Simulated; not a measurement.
# ZrSi4Ru: what a guessed cell relaxes into, part 4 of 4

Where does this trial cell of ZrSi4Ru go when cell and atoms are let free?

DFT PBE, scalar-relativistic, plane waves, PAW. Earlier steps stand in the parts before.

## 7. Variant: dispersion d4

The input, input.yaml:

```yaml
crystal:
  lattice:
    - [4.150380874, 0.0, 0.0]
    - [-2.075190437, 3.5943352722, 0.0]
    - [0.0, 0.0, 6.0033807617]
  atoms:
    - { symbol: Zr, position: [0.0, 0.0, 0.5] }
    - { symbol: Si, position: [0.3333333333, 0.6666666667, 0.7918806107] }
    - { symbol: Si, position: [0.3333333333, 0.6666666667, 0.2081193893] }
    - { symbol: Si, position: [0.6666666667, 0.3333333333, 0.2081193893] }
    - { symbol: Si, position: [0.6666666667, 0.3333333333, 0.7918806107] }
    - { symbol: Ru, position: [0.0, 0.0, 0.0] }
basis:
  ecutwfc: 420
kpoints:
  mp_grid: { grid: [12, 12, 6] }
hamiltonian:
  xc: pbe
  dispersion: d4
scf:
  occupations: { method: gaussian, width: 0.1 }
output:
  forces: true
  eigenvalues: true
  stress: true
relax:
  adjacent_minimum: "off"
  f_tol: 0.01
  max_steps: 80
  cell: { stress_tol: 0.05 }
```

Command:

```sh
$ dft run input.yaml --threads 1 --pin off --max-ram 2560MiB --backend cpu --events-out ev --progress --plain --runs-dir out
```

Standard output:

```text
Warning: RAYON_NUM_THREADS=1 ignored (pool sized by the plan → 1); use --threads N
Engine: dft, aarch64-unknown-linux-gnu
Pseudopotentials: kind: paw
Pseudopotential: Zr, paw, valence charge 12, recommended cutoff 420 eV (normal), Zr.paw
Pseudopotential: Si, paw, valence charge 4, recommended cutoff 420 eV (normal), Si.paw
Pseudopotential: Ru, paw, valence charge 16, recommended cutoff 420 eV (normal), Ru.paw
Functional definition: PBE
  parameter kappa = 0.804
  parameter beta = 0.06672455060314922
  exchange = pbe_x(kappa = kappa, mu = beta*pi^2/3)
  correlation = pbe_c(beta = beta)
Crystal: 6 atoms, lattice volume = 89.558 Å³
Basis set: ecut = 420 eV, 1731 PW (Γ), exchange–correlation on 60×60×90 points (8 copies of the dense FFT grid, shifted against one another)
Bands: 28, of which v1, the nominal top of the filled ones, is band 22 counted from 1 (21 counted from 0)
Symmetry: 24 space group operations
Space group: P6/mmm (ITA 191), of the structure as read, at distance tolerance 4.5e-5 Å
k-points: 76 of 864
Non-local potential: Zr, projectors of the file, l = 0: 3, l = 1: 2, l = 2: 2, l = 3: 2
Non-local potential: Si, projectors of the file, l = 0: 2, l = 1: 2, l = 2: 2
Non-local potential: Ru, projectors of the file, l = 0: 3, l = 1: 2, l = 2: 2, l = 3: 1
PAW form: soft (Blöchl's): semilocal exchange-correlation on the pseudo side does not see the compensation charge
PAW one-centre angular grid: Zr, 590 points (default); XC on 64 Gauss nodes
PAW one-centre angular grid: Si, 110 points (default); XC on 64 Gauss nodes
PAW one-centre angular grid: Ru, 590 points (default); XC on 64 Gauss nodes
Initial density: superposition of atomic densities (neutral atoms: chi_scale 0, normalization atom), corrected by the library's trained network
Initial wavefunctions: pseudopotential atomic-orbital guess
Functional: x = pbe(κ = 0.804, μ = 0.2195149727645171), c = pbe(β = 0.06672455060314922)
SCF iter   1: F=—  HF=-12609.340615 eV  |F-HF|=—  |Δ(HF+E_count)|=         —  Δρ=1.31e-2  dr2=6.03e-1  ethr=1.77e-3  ⟨swp⟩=6.2  Hψ=9577  notcnv=0
preconditioner: auto → Kerker (q_TF=auto, 2.424 Å⁻¹)  [metal: Δε(μ)=0.014 eV  Ē_g=6.614 eV  σ=0.100 eV  W_gap=0.08  n_scr=22 (ndim 8)  ℏωp=20.8 eV  f_vac=0.000  D(μ)=2.51/eV (n_scr^D=22)]
SCF iter   2: F=—  HF=-12609.291465 eV  |F-HF|=—  |Δ(HF+E_count)|=   4.91e-2  Δρ=6.45e-3  dr2=1.77e-1  ethr=1.37e-3  ⟨swp⟩=1.0  Hψ=2737  notcnv=0  defer=1
SCF iter   3: F=—  HF=-12609.269544 eV  |F-HF|=—  |Δ(HF+E_count)|=   2.19e-2  Δρ=1.01e-3  dr2=2.28e-3  ethr=4.01e-4  ⟨swp⟩=2.1  Hψ=2877  notcnv=0  defer=1
SCF iter   4: F=—  HF=-12609.269331 eV  |F-HF|=—  |Δ(HF+E_count)|=   2.14e-4  Δρ=3.26e-4  dr2=1.38e-4  ethr=5.18e-6  ⟨swp⟩=2.1  Hψ=2934  notcnv=0  defer=1
SCF iter   5: F=—  HF=-12609.269299 eV  |F-HF|=—  |Δ(HF+E_count)|=   3.16e-5  Δρ=8.14e-5  dr2=1.44e-5  ethr=3.14e-7  ⟨swp⟩=2.2  Hψ=3226  notcnv=0  defer=1
SCF iter   6: F=—  HF=-12609.269218 eV  |F-HF|=—  |Δ(HF+E_count)|=   8.11e-5  Δρ=1.83e-5  dr2=4.79e-7  ethr=3.27e-8  ⟨swp⟩=2.2  Hψ=3033  notcnv=0  defer=75
SCF iter   7: F=-12609.269218 eV  HF=-12609.269218 eV  |F-HF|=1.25e-8  |Δ(HF+E_count)|=   2.30e-8  Δρ=3.83e-6  dr2=2.28e-8  ethr=2.27e-10  ⟨swp⟩=8.5  Hψ=9086  notcnv=0
SCF 1 converged in 7 iterations: F = -12609.269218 eV  dr2 = 2.28e-8
relax step   1: F+E_penalty+E_count = -12609.26921803 eV  Δ(F+E_penalty+E_count) = +0.000e0 eV  max|allowed force component| = 2.793e-2 eV/Å  Δτ_max = 0.0000 Å  P = -4.290 GPa  Ω = 89.558 Å³  (7 SCF iters, dr2 threshold 1.00e-7 eV, accepted)
Crystal: 6 atoms, lattice volume = 84.174 Å³
Basis set: ecut = 420 eV, 1639 PW (Γ), exchange–correlation on 60×60×90 points (8 copies of the dense FFT grid, shifted against one another)
Initial density: handed on by an earlier stage of this run
Initial wavefunctions: those handed on with the density
iter 1 solved again at ethr=2.06e-3 eV; its pass at ethr=3.10e-3 eV (dr2=9.07e-1 eV) is discarded
SCF iter   1: F=—  HF=-12609.333618 eV  |F-HF|=—  |Δ(HF+E_count)|=         —  Δρ=1.82e-2  dr2=9.14e-1  ethr=2.06e-3  ⟨swp⟩=1.0  Hψ=11154  notcnv=0
preconditioner: auto → Kerker (q_TF=auto, 2.449 Å⁻¹)  [metal: Δε(μ)=0.010 eV  Ē_g=6.709 eV  σ=0.100 eV  W_gap=0.06  n_scr=22 (ndim 8)  ℏωp=21.4 eV  f_vac=0.000  D(μ)=3.90/eV (n_scr^D=34)]
SCF iter   2: F=—  HF=-12609.269392 eV  |F-HF|=—  |Δ(HF+E_count)|=   6.42e-2  Δρ=8.30e-3  dr2=2.27e-1  ethr=2.06e-3  ⟨swp⟩=1.0  Hψ=2131  notcnv=0
SCF iter   3: F=—  HF=-12609.245735 eV  |F-HF|=—  |Δ(HF+E_count)|=   2.37e-2  Δρ=1.22e-3  dr2=4.39e-3  ethr=5.16e-4  ⟨swp⟩=1.8  Hψ=2413  notcnv=0  defer=1
SCF iter   4: F=—  HF=-12609.245395 eV  |F-HF|=—  |Δ(HF+E_count)|=   3.40e-4  Δρ=2.91e-4  dr2=4.91e-5  ethr=9.97e-6  ⟨swp⟩=1.9  Hψ=2995  notcnv=0  defer=1
SCF iter   5: F=—  HF=-12609.245335 eV  |F-HF|=—  |Δ(HF+E_count)|=   6.04e-5  Δρ=7.07e-5  dr2=6.73e-6  ethr=1.12e-7  ⟨swp⟩=2.1  Hψ=3674  notcnv=0  defer=1
SCF iter   6: F=-12609.245334 eV  HF=-12609.245334 eV  |F-HF|=6.95e-8  |Δ(HF+E_count)|=   6.64e-7  Δρ=1.24e-5  dr2=1.24e-7  ethr=1.36e-9  ⟨swp⟩=5.1  Hψ=10008  notcnv=0
SCF 2 converged in 6 iterations: F = -12609.245334 eV  dr2 = 1.24e-7
relax step   2: F+E_penalty+E_count = -12609.24533391 eV  Δ(F+E_penalty+E_count) = +2.388e-2 eV  max|allowed force component| = 2.631e-1 eV/Å  Δτ_max = 0.0558 Å  P = +4.387 GPa  Ω = 84.174 Å³  energy of the carried Pulay correction = +1.294e-3 eV  (6 SCF iters, dr2 threshold 6.00e-7 eV, rejected (line search))
Crystal: 6 atoms, lattice volume = 87.084 Å³
Basis set: ecut = 420 eV, 1663 PW (Γ), exchange–correlation on 60×60×90 points (8 copies of the dense FFT grid, shifted against one another)
iter 1 solved again at ethr=7.42e-4 eV; its pass at ethr=3.10e-3 eV (dr2=3.27e-1 eV) is discarded
SCF iter   1: F=—  HF=-12609.347910 eV  |F-HF|=—  |Δ(HF+E_count)|=         —  Δρ=1.03e-2  dr2=3.29e-1  ethr=7.42e-4  ⟨swp⟩=1.0  Hψ=11586  notcnv=0
preconditioner: auto → Kerker (q_TF=auto, 2.435 Å⁻¹)  [metal: Δε(μ)=0.031 eV  Ē_g=6.705 eV  σ=0.100 eV  W_gap=0.17  n_scr=22 (ndim 8)  ℏωp=21.1 eV  f_vac=0.000  D(μ)=2.77/eV (n_scr^D=22)]
SCF iter   2: F=—  HF=-12609.322065 eV  |F-HF|=—  |Δ(HF+E_count)|=   2.58e-2  Δρ=4.55e-3  dr2=8.15e-2  ethr=7.42e-4  ⟨swp⟩=1.0  Hψ=2130  notcnv=0
SCF iter   3: F=—  HF=-12609.312672 eV  |F-HF|=—  |Δ(HF+E_count)|=   9.39e-3  Δρ=6.65e-4  dr2=1.16e-3  ethr=1.85e-4  ⟨swp⟩=1.6  Hψ=2256  notcnv=0
SCF iter   4: F=—  HF=-12609.312583 eV  |F-HF|=—  |Δ(HF+E_count)|=   8.82e-5  Δρ=2.13e-4  dr2=2.96e-5  ethr=2.63e-6  ⟨swp⟩=2.1  Hψ=3289  notcnv=0
SCF iter   5: F=—  HF=-12609.312507 eV  |F-HF|=—  |Δ(HF+E_count)|=   7.62e-5  Δρ=5.11e-5  dr2=5.28e-6  ethr=6.73e-8  ⟨swp⟩=2.4  Hψ=3766  notcnv=0
SCF iter   6: F=—  HF=-12609.312507 eV  |F-HF|=—  |Δ(HF+E_count)|=   1.36e-7  Δρ=1.06e-5  dr2=1.60e-7  ethr=1.20e-8  ⟨swp⟩=1.9  Hψ=2343  notcnv=0
SCF iter   7: F=—  HF=-12609.312506 eV  |F-HF|=—  |Δ(HF+E_count)|=   1.43e-6  Δρ=1.92e-6  dr2=9.68e-9  ethr=3.64e-10  ⟨swp⟩=2.1  Hψ=2785  notcnv=0
SCF iter   8: F=—  HF=-12609.312506 eV  |F-HF|=—  |Δ(HF+E_count)|=   1.05e-9  Δρ=4.07e-7  dr2=2.13e-10  ethr=2.20e-11  ⟨swp⟩=2.1  Hψ=2861  notcnv=0
SCF iter   9: F=-12609.312506 eV  HF=-12609.312506 eV  |F-HF|=1.82e-12  |Δ(HF+E_count)|=  3.64e-11  Δρ=6.81e-8  dr2=3.63e-12  ethr=1.00e-12  ⟨swp⟩=4.5  Hψ=7734  notcnv=0
the search or the solves at the SCF's close seem to have found levels that the self-consistency loop had missed (the run counts 1). By its estimate they hold under 1e-12 electrons; where the run keeps them, the occupations were computed again with them
SCF 3 converged in 9 iterations: F = -12609.312506 eV  dr2 = 3.63e-12
relax step   3: F+E_penalty+E_count = -12609.31250590 eV  Δ(F+E_penalty+E_count) = -4.329e-2 eV  max|allowed force component| = 3.059e-2 eV/Å  Δτ_max = 0.0185 Å  P = -0.572 GPa  Ω = 87.084 Å³  energy of the carried Pulay correction = +5.847e-4 eV  (9 SCF iters, accepted)
Crystal: 6 atoms, lattice volume = 86.817 Å³
iter 1 solved again at ethr=1.54e-6 eV; its pass at ethr=3.10e-3 eV (dr2=6.77e-4 eV) is discarded
SCF iter   1: F=—  HF=-12609.313386 eV  |F-HF|=—  |Δ(HF+E_count)|=         —  Δρ=6.31e-4  dr2=7.05e-4  ethr=1.54e-6  ⟨swp⟩=2.6  Hψ=10325  notcnv=0
preconditioner: auto → Kerker (q_TF=auto, 2.436 Å⁻¹)  [metal: Δε(μ)=0.014 eV  Ē_g=6.666 eV  σ=0.100 eV  W_gap=0.08  n_scr=22 (ndim 8)  ℏωp=21.1 eV  f_vac=0.000  D(μ)=3.11/eV (n_scr^D=22)]
SCF iter   2: F=—  HF=-12609.313312 eV  |F-HF|=—  |Δ(HF+E_count)|=   7.37e-5  Δρ=2.37e-4  dr2=1.05e-4  ethr=1.54e-6  ⟨swp⟩=1.2  Hψ=2146  notcnv=0
SCF iter   3: F=—  HF=-12609.313224 eV  |F-HF|=—  |Δ(HF+E_count)|=   8.77e-5  Δρ=5.54e-5  dr2=4.48e-6  ethr=2.40e-7  ⟨swp⟩=1.5  Hψ=2211  notcnv=0
iter 4 did not close the SCF: its close was put off for the readings that it lacked (scf_convergence_deferred on its scf_iter line)
SCF iter   4: F=-12609.313223 eV  HF=-12609.313223 eV  |F-HF|=5.32e-8  |Δ(HF+E_count)|=   7.93e-7  Δρ=1.05e-5  dr2=8.48e-8  ethr=1.02e-8  ⟨swp⟩=2.2  Hψ=2909  notcnv=0
iter 5 did not close the SCF: its close was put off for the readings that it lacked (scf_convergence_deferred on its scf_iter line)
SCF iter   5: F=-12609.313223 eV  HF=-12609.313223 eV  |F-HF|=1.09e-8  |Δ(HF+E_count)|=   1.51e-8  Δρ=3.09e-6  dr2=1.22e-8  ethr=1.93e-10  ⟨swp⟩=2.0  Hψ=3807  notcnv=0
SCF iter   6: F=-12609.313223 eV  HF=-12609.313223 eV  |F-HF|=1.26e-10  |Δ(HF+E_count)|=   1.34e-9  Δρ=4.21e-7  dr2=1.67e-10  ethr=2.77e-11  ⟨swp⟩=1.4  Hψ=4938  notcnv=0
SCF 4 converged in 6 iterations: F = -12609.313223 eV  dr2 = 1.67e-10
relax step   4: F+E_penalty+E_count = -12609.31322326 eV  Δ(F+E_penalty+E_count) = -7.174e-4 eV  max|allowed force component| = 1.337e-4 eV/Å  Δτ_max = 0.0019 Å  P = -0.013 GPa  Ω = 86.817 Å³  energy of the carried Pulay correction = +6.487e-4 eV  (6 SCF iters, dr2 threshold 6.00e-7 eV, accepted)
Crystal: 6 atoms, lattice volume = 86.816 Å³
iter 1 solved again at ethr=7.10e-9 eV; its pass at ethr=3.10e-3 eV (dr2=3.12e-6 eV) is discarded
SCF iter   1: F=—  HF=-12609.313305 eV  |F-HF|=—  |Δ(HF+E_count)|=         —  Δρ=5.09e-5  dr2=3.82e-6  ethr=7.10e-9  ⟨swp⟩=2.2  Hψ=10357  notcnv=0
preconditioner: auto → Kerker (q_TF=auto, 2.436 Å⁻¹)  [metal: Δε(μ)=0.014 eV  Ē_g=6.667 eV  σ=0.100 eV  W_gap=0.08  n_scr=22 (ndim 8)  ℏωp=21.1 eV  f_vac=0.000  D(μ)=3.11/eV (n_scr^D=22)]
SCF iter   2: F=—  HF=-12609.313233 eV  |F-HF|=—  |Δ(HF+E_count)|=   7.14e-5  Δρ=2.88e-5  dr2=1.19e-6  ethr=7.10e-9  ⟨swp⟩=1.2  Hψ=2148  notcnv=0
SCF iter   3: F=—  HF=-12609.313233 eV  |F-HF|=—  |Δ(HF+E_count)|=   3.35e-7  Δρ=4.23e-6  dr2=2.47e-8  ethr=2.72e-9  ⟨swp⟩=2.4  Hψ=2882  notcnv=0
iter 4 did not close the SCF: its close was put off for the readings that it lacked (scf_convergence_deferred on its scf_iter line)
SCF iter   4: F=-12609.313233 eV  HF=-12609.313233 eV  |F-HF|=3.35e-10  |Δ(HF+E_count)|=   8.81e-9  Δρ=1.01e-6  dr2=8.25e-10  ethr=5.61e-11  ⟨swp⟩=2.1  Hψ=3166  notcnv=0
iter 5 did not close the SCF: its close was put off for the readings that it lacked (scf_convergence_deferred on its scf_iter line)
SCF iter   5: F=-12609.313233 eV  HF=-12609.313233 eV  |F-HF|=5.28e-11  |Δ(HF+E_count)|=  1.53e-10  Δρ=2.72e-7  dr2=8.63e-11  ethr=1.88e-12  ⟨swp⟩=2.2  Hψ=3701  notcnv=0
SCF iter   6: F=-12609.313233 eV  HF=-12609.313233 eV  |F-HF|=0.00e0  |Δ(HF+E_count)|=  3.64e-12  Δρ=3.60e-8  dr2=2.15e-12  ethr=1.00e-12  ⟨swp⟩=1.8  Hψ=5021  notcnv=0
SCF 5 converged in 6 iterations: F = -12609.313233 eV  dr2 = 2.15e-12
relax step   5: F+E_penalty+E_count = -12609.31323307 eV  Δ(F+E_penalty+E_count) = -9.813e-6 eV  max|allowed force component| = 1.974e-3 eV/Å  Δτ_max = 0.0003 Å  P = -0.002 GPa  Ω = 86.816 Å³  energy of the carried Pulay correction = +6.489e-4 eV  (6 SCF iters, dr2 threshold 6.59e-9 eV, accepted)
Basis set: ecut = 420 eV, 1663 PW (Γ), exchange–correlation on 60×60×80 points (8 copies of the dense FFT grid, shifted against one another)
Initial wavefunctions: pseudopotential atomic-orbital guess (no wavefunctions were taken with the density)
iter 1 solved again at ethr=1.02e-6 eV; its pass at ethr=3.10e-3 eV (dr2=4.50e-4 eV) is discarded
SCF iter   1: F=—  HF=-12609.312656 eV  |F-HF|=—  |Δ(HF+E_count)|=         —  Δρ=4.62e-5  dr2=2.88e-7  ethr=1.02e-6  ⟨swp⟩=3.0  Hψ=14617  notcnv=0
eigensolver tolerance schedule: the retry pair's looser diagonalisation over-reported the residual by 1562.09 of it (diagonalisation noise at 1.06 of the residual, at the tolerance the schedule requests for it); recorded, not acted on — ethr = c·dr2/N_el stays at c = 1.0e-1
SCF iter   2: F=—  HF=-12609.312637 eV  |F-HF|=—  |Δ(HF+E_count)|=   1.93e-5  Δρ=2.36e-5  dr2=6.61e-8  ethr=6.54e-10  ⟨swp⟩=2.2  Hψ=3843  notcnv=0
SCF iter   3: F=—  HF=-12609.312637 eV  |F-HF|=—  |Δ(HF+E_count)|=   1.07e-7  Δρ=2.56e-6  dr2=8.24e-10  ethr=1.50e-10  ⟨swp⟩=2.0  Hψ=3688  notcnv=0
iter 4 did not close the SCF: its close was put off for the readings that it lacked (scf_convergence_deferred on its scf_iter line)
SCF iter   4: F=-12609.312637 eV  HF=-12609.312637 eV  |F-HF|=3.64e-12  |Δ(HF+E_count)|=   1.81e-9  Δρ=3.38e-7  dr2=5.66e-11  ethr=1.87e-12  ⟨swp⟩=2.0  Hψ=3817  notcnv=0
iter 5 did not close the SCF: its close was put off for the readings that it lacked (scf_convergence_deferred on its scf_iter line)
SCF iter   5: F=-12609.312637 eV  HF=-12609.312637 eV  |F-HF|=0.00e0  |Δ(HF+E_count)|=  2.18e-11  Δρ=4.52e-8  dr2=1.52e-12  ethr=1.00e-12  ⟨swp⟩=1.0  Hψ=2128  notcnv=0
iter 6 did not close the SCF: its close was put off for the readings that it lacked (scf_convergence_deferred on its scf_iter line)
SCF iter   6: F=-12609.312637 eV  HF=-12609.312637 eV  |F-HF|=0.00e0  |Δ(HF+E_count)|=    0.00e0  Δρ=6.88e-9  dr2=9.12e-14  ethr=1.00e-12  ⟨swp⟩=1.0  Hψ=2128  notcnv=0
iter 7 did not close the SCF: its close was put off for the readings that it lacked (scf_convergence_deferred on its scf_iter line)
SCF iter   7: F=-12609.312637 eV  HF=-12609.312637 eV  |F-HF|=3.64e-12  |Δ(HF+E_count)|=  3.64e-12  Δρ=2.19e-9  dr2=4.01e-15  ethr=1.00e-12  ⟨swp⟩=1.0  Hψ=2128  notcnv=0
SCF iter   8: F=-12609.312637 eV  HF=-12609.312637 eV  |F-HF|=0.00e0  |Δ(HF+E_count)|=  3.64e-12  Δρ=7.14e-10  dr2=5.18e-16  ethr=1.00e-12  ⟨swp⟩=2.0  Hψ=4676  notcnv=0
SCF 6 converged in 8 iterations: F = -12609.312637 eV  dr2 = 5.18e-16
relax step   6: F+E_penalty+E_count = -12609.31263708 eV  Δ(F+E_penalty+E_count) = +5.960e-4 eV  max|allowed force component| = 1.898e-3 eV/Å  Δτ_max = 0.0000 Å  P = -0.005 GPa  Ω = 86.816 Å³  stress off target by 1.29e-2 GPa  SCF on the basis re-selected at this cell (its energy is not comparable with the rows above)  (8 SCF iters)
basis re-selected at this cell: Δ(F+E_penalty+E_count) = +5.960e-4 eV, ΔP = -0.003 GPa vs the last step (what re-selecting the basis moved, of the pressure what is left beyond the Pulay correction that the steps carried, after the strain that the cell walked since its last selection, with what the two solves' SCF thresholds leave and, on support functions, any second-order correction that the steps lacked; it is no measure of the basis error at this ecutwfc). The dense FFT grid was sized anew with the basis: this SCF ran on 30×30×40 points, the steps before it on 30×30×45, so part of this shift can come from that change (see relax.cell in the input reference). This SCF's stress stands 1.29e-2 GPa from its target on what of the cell is left free (relax.cell.stress_tol is 5.00e-2 GPa) and its largest allowed force component is 1.90e-3 eV/Å (relax.f_tol is 1.00e-2 eV/Å): within both
SCF converged after 8 iterations
Free energy (F): -12609.312637 eV
Harris-Foulkes:  -12609.312637 eV  (|F-HF|=0.00e0)
Internal energy: -12609.297083 eV  (E = F + TS)
E sigma→0 (E₀):  -12609.304860 eV
Entropy (-TS):   -0.015554 eV (-2.592 meV/atom)
Fermi energy:    15.060271 eV
--- Per-component energies (eV) ---
  E_band       = -146.272299
  E_kinetic    = 1026.767113
  E_local      = -2845.201470  (includes V_loc(G=0)·N_el)
  E_nonlocal   = 525.872057
  E_hartree    = 1043.649583
  E_xc         = -581.282851
  E_vxc        = -628.437197  (∫ρ·V_xc dr)
  E_paw        = -8466.186993  (= ΣΔE_a)
  E_vpaw       = -312.571857  (= ΣTr[D̂ρ^β])
  E_aug_tail   = -0.000113  (compensation charges beyond the density's cutoff)
  E_ewald      = -3310.298979
  E_disp       = -2.615430  (pairwise vdW)
  E_smearing   = -0.015554  (= −TS)
  E_closure    = -0.000000  (closes the sum)
  Σ components = -12609.312637   (vs F -12609.312637, Δ=0.00e0)
--- Forces (eV/Å), atoms counted from 1 ---
  atom   1  Zr     0.00000000     0.00000000     0.00000000
  atom   2  Si     0.00000000    -0.00000000    -0.00189840
  atom   3  Si     0.00000000    -0.00000000     0.00189840
  atom   4  Si     0.00000000     0.00000000     0.00189840
  atom   5  Si     0.00000000     0.00000000    -0.00189840
  atom   6  Ru     0.00000000     0.00000000     0.00000000
  max |Σ_I F_I| component: 8.79e-17 eV/Å
--- Stress (GPa, compression-positive) ---
       -0.012856      -0.000000      -0.000000
        0.000000      -0.012856      -0.000000
       -0.000000      -0.000000       0.011047
  P = ⅓ Tr σ = -0.0049 GPa (-0.049 kbar)
--- Band table (eV; the first three rows and the last of 76) ---
  k-point 0: bands = ["-57.6809", "-34.5919", "-27.8128", "-27.8128", "-27.6073", "-12.6919", "-12.6234", "-12.6234", "1.2038", "4.8161", "7.4462", "8.9456", "8.9456", "10.9363", "10.9363", "11.1287", "11.5703", "12.9946", "12.9946", "13.2771", "13.2771", "14.5180", "14.5180", "15.7171", "15.8401", "15.8401", "15.9843", "17.4330"]
  k-point 1: bands = ["-57.6809", "-34.5921", "-27.8128", "-27.8128", "-27.6066", "-12.6958", "-12.6235", "-12.6235", "1.2927", "4.4055", "8.0300", "8.9987", "8.9987", "11.0392", "11.0392", "11.1866", "11.6663", "12.2328", "12.2328", "13.9537", "13.9537", "14.1622", "14.1622", "14.8217", "16.2076", "16.5103", "16.5103", "17.0603"]
  k-point 2: bands = ["-57.6809", "-34.5925", "-27.8128", "-27.8128", "-27.6051", "-12.7037", "-12.6237", "-12.6237", "1.5110", "3.7480", "9.1212", "9.1212", "9.1752", "11.3084", "11.3084", "11.3200", "11.5883", "11.5883", "11.7538", "13.1839", "13.1839", "14.0962", "14.8312", "15.1313", "15.1313", "17.2648", "17.3790", "17.3790"]
  k-point 75: bands = ["-57.6806", "-34.5885", "-27.8195", "-27.8195", "-27.6030", "-12.6884", "-12.6784", "-12.6784", "4.3543", "4.3543", "6.0577", "6.0577", "7.9988", "9.3142", "11.1687", "11.1687", "12.0905", "12.0905", "12.6201", "13.5604", "13.5604", "15.2627", "16.1857", "16.1857", "17.6167", "17.6167", "17.7077", "17.7077"]
--- Relaxed structure (5 steps of the walk, 4 accepted, 1 SCFs on fresh bases) ---
  F+E_penalty+E_count = -12609.31263708 eV   max|allowed force component| = 1.898e-3 eV/Å   (the final SCF, on the basis selected at the relaxed cell)
  cell:  # Å, volume = 86.8163 Å³
    - [4.12828743835605, -5.955337447840133e-34, -1.1910674895680264e-34]
    - [-2.064143719178025, 3.5752017957405244, -1.4674556623913225e-34]
    - [-8.614187311841059e-35, -3.445674924736424e-34, 5.882078253295887]
  atoms:
    - { symbol: Zr, position: [9.129691822341989e-35, -2.0744562521341845e-35, 0.49999999999999994] }
    - { symbol: Si, position: [0.3333333333333332, 0.6666666666666664, 0.7891534198283717] }
    - { symbol: Si, position: [0.3333333333333332, 0.6666666666666664, 0.21084658017162816] }
    - { symbol: Si, position: [0.6666666666666666, 0.3333333333333332, 0.21084658017162816] }
    - { symbol: Si, position: [0.6666666666666666, 0.3333333333333332, 0.7891534198283717] }
    - { symbol: Ru, position: [8.393149017927659e-35, -2.967495714936343e-35, -1.1139151449475801e-36] }
```

It took 70 s on 1 thread of Arm Neoverse V2, shared host; peak memory 0.48 GiB.

| run | ending | energy change | pressure (GPa) | gap (eV) | force (eV/Å) | cycles | time |
| --- | --- | --- | --- | --- | --- | --- | --- |
| step 6 | converged | 0 | 0.0 | 0.00 | 0.00 | - | 77 s |
| variant | converged | -429.7 meV/atom (offset of the dispersion model) | 0.0 | 0.00 | 0.00 | - | 70 s |

Changing the dispersion term moves the energy by -429.7 meV/atom, and the final volume goes from 89.46 to 86.82 Å³. The dispersion term adds attraction between atoms.

## 8. Outcome

The summary covers parts 1 to 4. Changes of volume or cell count from the first structure of part 1.

```
                              quantity                                                                       value
symmetry at the end (tolerance 0.05 Å)                                                space group P6/mmm (No. 191)
                     conventional cell  a = 4.167 Å, b = 4.167 Å, c = 5.951 Å, α = 90.00°, β = 90.00°, γ = 120.00°
                                volume                                                               14.91 Å³/atom
              energy over the elements                                                               -0.16 eV/atom
                       gap on the mesh                                                                none (metal)
```

What this shows: The space group P6/mmm (No. 191) is kept, and the volume per atom shrinks by 7.0 % from the first guess. It lies below the elements, which doesn't yet make it stable: competing phases were not computed in this session. No finished test with a distortion of lower symmetry is shown, so the end may be a saddle point. Other magnetic orders were not searched.
